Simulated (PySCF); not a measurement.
# C3H6BGa: NMR shifts at several levels of theory, part 2 of 2

PySCF 2.14.0. Atoms count from 0. The steps go on from the part before.

### Step 9. Nuclear shieldings: wB97X-D/pcSseg-2

Job settings and geometry (Å):

```
{"job": {"kind": "nmr", "xc": "wB97X-D", "basis": "pcSseg-2", "pop": false}, "charge": 0, "multiplicity": 1}
B     -1.895367     0.587182     0.112509
C     -1.007248     0.155962     1.273727
Ga     0.325600    -1.015339     0.361513
C      1.948101    -0.202599    -0.250228
C      2.980359     0.322250    -0.635855
H     -1.627507     1.569970    -0.544018
H     -2.836663    -0.094798    -0.233147
H     -1.466503    -0.520451     2.011243
H     -0.384835     0.940080     1.730545
H      0.112777    -2.554262     0.215356
H      3.889453     0.786257    -0.977266
```

Method: GIAO wB97X-D/pcSseg-2 NMR shielding, non-relativistic, gas phase.

Standard output:

```text
coarse grid: 42968 points
cycle   1  E = -2067.5526098881  dE = -2.427e-01  |g| = 1.118e+00  |ddm| = 2.364e+00
cycle   2  E = -2067.5339962674  dE =  1.861e-02  |g| = 1.332e+00  |ddm| = 9.239e-01
cycle   3  E = -2067.6537585935  dE = -1.198e-01  |g| = 1.074e-01  |ddm| = 4.238e-01
cycle   4  E = -2067.6547175079  dE = -9.589e-04  |g| = 3.175e-02  |ddm| = 8.776e-02
cycle   5  E = -2067.6549840023  dE = -2.665e-04  |g| = 6.503e-03  |ddm| = 4.467e-02
cycle   6  E = -2067.6549935582  dE = -9.556e-06  |g| = 5.370e-03  |ddm| = 1.337e-02
cycle   7  E = -2067.6550007753  dE = -7.217e-06  |g| = 1.078e-03  |ddm| = 5.517e-03
final grid: 90360 points
cycle   8  E = -2067.6552465419  dE = -3.097e-06  |g| = 1.281e-03  |ddm| = 7.724e-03
cycle   9  E = -2067.6552462951  dE =  2.468e-07  |g| = 1.722e-03  |ddm| = 2.374e-03
cycle  10  E = -2067.6552469653  dE = -6.702e-07  |g| = 1.782e-04  |ddm| = 1.433e-03
cycle  11  E = -2067.6552469771  dE = -1.184e-08  |g| = 8.402e-05  |ddm| = 2.639e-04
cycle  12  E = -2067.6552469808  dE = -3.725e-09  |g| = 2.891e-05  |ddm| = 1.033e-04
cycle  13  E = -2067.6552469815  dE = -6.148e-10  |g| = 1.519e-05  |ddm| = 5.016e-05
converged SCF energy = -2067.6552469815

GIAO shielding tensors (ppm)
atom      isotropic    diamagn.    paramagn.     s11        s22        s33       span
  0 B       26.683     191.979    -165.296    -51.580     -1.556    133.184    184.764
  1 C      126.561     243.204    -116.644     27.159    151.461    201.062    173.903
  2 Ga    1172.015    2641.598   -1469.583    877.643   1265.992   1372.411    494.768
  3 C       83.069     257.292    -174.223    -23.515    -19.392    292.115    315.630
  4 C       68.641     262.872    -194.231     -8.111     -6.435    220.469    228.580
  5 H       24.431      30.083      -5.653     18.217     26.141     28.934     10.718
  6 H       24.393      29.007      -4.614     18.464     26.365     28.351      9.887
  7 H       27.881      28.096      -0.215     25.268     26.037     32.339      7.072
  8 H       27.842      29.956      -2.114     25.367     25.798     32.362      6.995
  9 H       25.445      28.737      -3.292     20.401     20.452     35.481     15.079
 10 H       28.486      32.271      -3.785     24.026     24.443     36.988     12.962
```

Wall time 67 s (1 thread of Intel Xeon Platinum 8259CL at 2.50GHz, shared host); peak memory 1.3 GiB.

Key values: δ C4 115.8, C3 101.3, C1 57.9, B0 73.3, H5 6.94, H9 5.91 ppm (means over like atoms).

### Step 10. Shielding tensors: LC-wPBE/pcSseg-2

The job, as its differences from that of step 9:

```diff
@@ -1,2 +1,2 @@
-{"job": {"kind": "nmr", "xc": "wB97X-D", "basis": "pcSseg-2", "pop": false}, "charge": 0, "multiplicity": 1}
+{"job": {"kind": "nmr", "xc": "LC-wPBE", "basis": "pcSseg-2", "pop": false}, "charge": 0, "multiplicity": 1}
 B     -1.895367     0.587182     0.112509
```

Level: GIAO LC-wPBE/pcSseg-2 NMR shielding, non-relativistic, gas phase.

Standard output:

```text
coarse grid: 42968 points
cycle   1  E = -2067.1733504767  dE = -2.053e-01  |g| = 1.222e+00  |ddm| = 2.336e+00
cycle   2  E = -2067.1567689815  dE =  1.658e-02  |g| = 1.450e+00  |ddm| = 8.553e-01
cycle   3  E = -2067.2813749800  dE = -1.246e-01  |g| = 1.047e-01  |ddm| = 3.916e-01
cycle   4  E = -2067.2825815508  dE = -1.207e-03  |g| = 2.780e-02  |ddm| = 8.389e-02
cycle   5  E = -2067.2827949807  dE = -2.134e-04  |g| = 9.492e-03  |ddm| = 4.267e-02
cycle   6  E = -2067.2828186857  dE = -2.370e-05  |g| = 5.887e-03  |ddm| = 1.605e-02
cycle   7  E = -2067.2828274666  dE = -8.781e-06  |g| = 9.001e-04  |ddm| = 6.344e-03
final grid: 90360 points
cycle   8  E = -2067.2827558013  dE = -5.983e-07  |g| = 7.420e-04  |ddm| = 2.088e-03
cycle   9  E = -2067.2827555493  dE =  2.520e-07  |g| = 9.294e-04  |ddm| = 1.343e-03
cycle  10  E = -2067.2827560970  dE = -5.477e-07  |g| = 1.055e-04  |ddm| = 7.179e-04
cycle  11  E = -2067.2827561104  dE = -1.338e-08  |g| = 5.768e-05  |ddm| = 2.689e-04
cycle  12  E = -2067.2827561132  dE = -2.837e-09  |g| = 1.507e-05  |ddm| = 1.125e-04
cycle  13  E = -2067.2827561134  dE = -1.619e-10  |g| = 8.928e-06  |ddm| = 2.028e-05
converged SCF energy = -2067.2827561134

GIAO shielding tensors (ppm)
atom      isotropic    diamagn.    paramagn.     s11        s22        s33       span
  0 B       18.125     190.679    -172.554    -67.760    -14.283    136.417    204.177
  1 C      132.755     241.515    -108.759     33.660    158.154    206.451    172.791
  2 Ga    1181.226    2641.792   -1460.566    910.894   1262.370   1370.414    459.520
  3 C       85.164     257.191    -172.027    -20.871    -20.013    296.377    317.248
  4 C       68.154     263.866    -195.711    -12.175    -11.033    227.670    239.845
  5 H       24.104      29.845      -5.741     17.487     26.020     28.804     11.316
  6 H       24.077      28.967      -4.890     17.742     26.237     28.253     10.511
  7 H       27.876      28.207      -0.331     25.226     25.800     32.602      7.376
  8 H       27.820      29.776      -1.957     25.230     25.781     32.449      7.219
  9 H       25.629      28.792      -3.163     20.562     20.615     35.711     15.149
 10 H       28.635      31.530      -2.895     24.021     24.423     37.462     13.442
```

Wall time 91 s (1 thread of Intel Xeon Platinum 8259CL at 2.50GHz, shared host); peak memory 1.3 GiB.

Key values: δ C4 120.1, C3 103.1, C1 55.5, B0 80.8, H5 7.23, H9 5.69 ppm (means over like atoms).

### Step 11. Nuclear shieldings: PBE0/6-31G

The job, as its differences from that of step 10:

```diff
@@ -1,2 +1,2 @@
-{"job": {"kind": "nmr", "xc": "LC-wPBE", "basis": "pcSseg-2", "pop": false}, "charge": 0, "multiplicity": 1}
+{"job": {"kind": "nmr", "xc": "PBE0", "basis": "6-31G", "pop": true}, "charge": 0, "multiplicity": 1}
 B     -1.895367     0.587182     0.112509
```

With the program's defaults for keys left out, this is: GIAO PBE0/6-31G NMR shielding, non-relativistic, gas phase.

Standard output:

```text
coarse grid: 42968 points
cycle   1  E = -2066.6819489298  dE = -2.227e-01  |g| = 4.318e-01  |ddm| = 3.181e+00
cycle   2  E = -2066.6712682118  dE =  1.068e-02  |g| = 4.938e-01  |ddm| = 1.109e+00
cycle   3  E = -2066.7353676965  dE = -6.410e-02  |g| = 9.573e-02  |ddm| = 5.547e-01
cycle   4  E = -2066.7372540747  dE = -1.886e-03  |g| = 4.917e-02  |ddm| = 1.278e-01
cycle   5  E = -2066.7378517720  dE = -5.977e-04  |g| = 1.025e-02  |ddm| = 5.026e-02
cycle   6  E = -2066.7378787069  dE = -2.693e-05  |g| = 1.946e-03  |ddm| = 1.180e-02
cycle   7  E = -2066.7378798336  dE = -1.127e-06  |g| = 5.392e-04  |ddm| = 2.635e-03
final grid: 90360 points
cycle   8  E = -2066.7379159266  dE =  8.966e-09  |g| = 6.387e-04  |ddm| = 1.333e-03
cycle   9  E = -2066.7379158776  dE =  4.895e-08  |g| = 7.791e-04  |ddm| = 1.394e-03
cycle  10  E = -2066.7379160057  dE = -1.281e-07  |g| = 6.899e-05  |ddm| = 7.804e-04
cycle  11  E = -2066.7379160068  dE = -1.079e-09  |g| = 1.962e-05  |ddm| = 6.595e-05
cycle  12  E = -2066.7379160069  dE = -6.912e-11  |g| = 2.897e-06  |ddm| = 1.895e-05
converged SCF energy = -2066.7379160069

GIAO shielding tensors (ppm)
atom      isotropic    diamagn.    paramagn.     s11        s22        s33       span
  0 B       47.200     195.081    -147.881    -22.015     16.377    147.239    169.254
  1 C      141.622     252.128    -110.506     46.375    166.850    211.640    165.265
  2 Ga    1599.096    2625.477   -1026.381   1334.315   1720.752   1742.221    407.906
  3 C      106.463     267.681    -161.219      8.934     22.697    287.757    278.822
  4 C       91.578     276.137    -184.560     25.740     29.265    219.728    193.988
  5 H       24.592      30.355      -5.763     18.201     26.085     29.491     11.290
  6 H       24.535      29.581      -5.046     18.445     26.209     28.951     10.506
  7 H       28.832      30.092      -1.259     25.466     26.830     34.200      8.734
  8 H       28.809      30.833      -2.024     25.384     26.813     34.230      8.846
  9 H       25.690      28.152      -2.462     19.766     21.477     35.827     16.061
 10 H       29.277      29.687      -0.410     25.337     25.777     36.716     11.379
```

Run time: 9.1 s. Hardware: 1 thread of Intel Xeon Platinum 8259CL at 2.50GHz, shared host; peak memory 0.46 GiB.

Key values: δ C4 108.0, C3 93.1, C1 57.9, B0 66.0, H5 8.05, H9 6.92 ppm (means over like atoms).

### Step 12. Comparing the runs: NMR shifts

Shifts (ppm) of some atoms, chosen among heavy atoms and hydrogens apart, means over like atoms, with basis size and wall time:

| run | C4 | C3 | C1 | H5 | H9 | B0 | Ga2 | functions | time |
| --- | --- | --- | --- | --- | --- | --- | --- | --- | --- |
| PBE0/pcSseg-2 | 114.9 | 102.9 | 61.0 | 7.10 | 5.95 | 75.8 | 518 | 291 | 48 s |
| mPW1PW91/pcSseg-2 | 114.6 | 102.6 | 60.3 | 7.03 | 5.94 | 75.2 | 516 | 291 | 49 s |
| WP04/pcSseg-2 | 105.0 | 96.9 | 51.8 | 6.07 | 5.22 | 72.1 | 437 | 291 | 47 s |
| B97-2/pcSseg-2 | 110.8 | 99.9 | 57.7 | 6.88 | 5.88 | 71.9 | 505 | 291 | 46 s |
| BHandHLYP/pcSseg-2 | 116.4 | 100.9 | 55.6 | 6.75 | 5.66 | 75.2 | 494 | 291 | 49 s |
| CAM-B3LYP/pcSseg-2 | 116.2 | 103.3 | 60.7 | 7.04 | 5.95 | 78.9 | 552 | 291 | 67 s |
| wB97X-D/pcSseg-2 | 115.8 | 101.3 | 57.9 | 6.94 | 5.91 | 73.3 | 540 | 291 | 67 s |
| LC-wPBE/pcSseg-2 | 120.1 | 103.1 | 55.5 | 7.23 | 5.69 | 80.8 | 530 | 291 | 91 s |
| PBE0/6-31G | 108.0 | 93.1 | 57.9 | 8.05 | 6.92 | 66.0 | 443 | 75 | 9.1 s |

### Step 13. Results

The summary covers parts 1 to 2.

```
                                                              quantity                       value
                                                           point group                          C1
                                  rotational constants (main isotopes)        6.64, 2.00, 1.69 GHz
                                13C shifts against TMS (PBE0/pcSseg-2)      114.9, 102.9, 61.0 ppm
1H shifts against TMS (PBE0/pcSseg-2, means over atoms taken as alike)  7.10, 5.95, 3.71, 2.86 ppm
                           11B shifts against BF3·OEt2 (PBE0/pcSseg-2)                    75.8 ppm
                             71Ga shifts against GaH4- (PBE0/pcSseg-2)                     518 ppm
                                             range of the shift of Ga2              437 to 552 ppm
```

Single values in the summary come from the first sound run of each kind (PBE0/pcSseg-2), which need not be the best level. The start of the PBE0/def2-SVP relaxation was shaken at random by about 0.01 Å, so part of the energy gained, and of the first lengths quoted, undoes that. Over 7 steps the energy fell by 0.322 eV; of the close pairs, Ga2–C3 changed most, 2.017 to 1.915 Å. At PBE0/pcSseg-2: The widest tensor belongs to Ga2: span 444 ppm, with a paramagnetic part of -1443 ppm. Across the 9 runs the shift of Ga2 moves most, between 437 (WP04/pcSseg-2) and 552 ppm (CAM-B3LYP/pcSseg-2). Part of that comes from the computed reference. Spin-orbit coupling is left out, which matters for shieldings and couplings at and beside the heavy atoms.
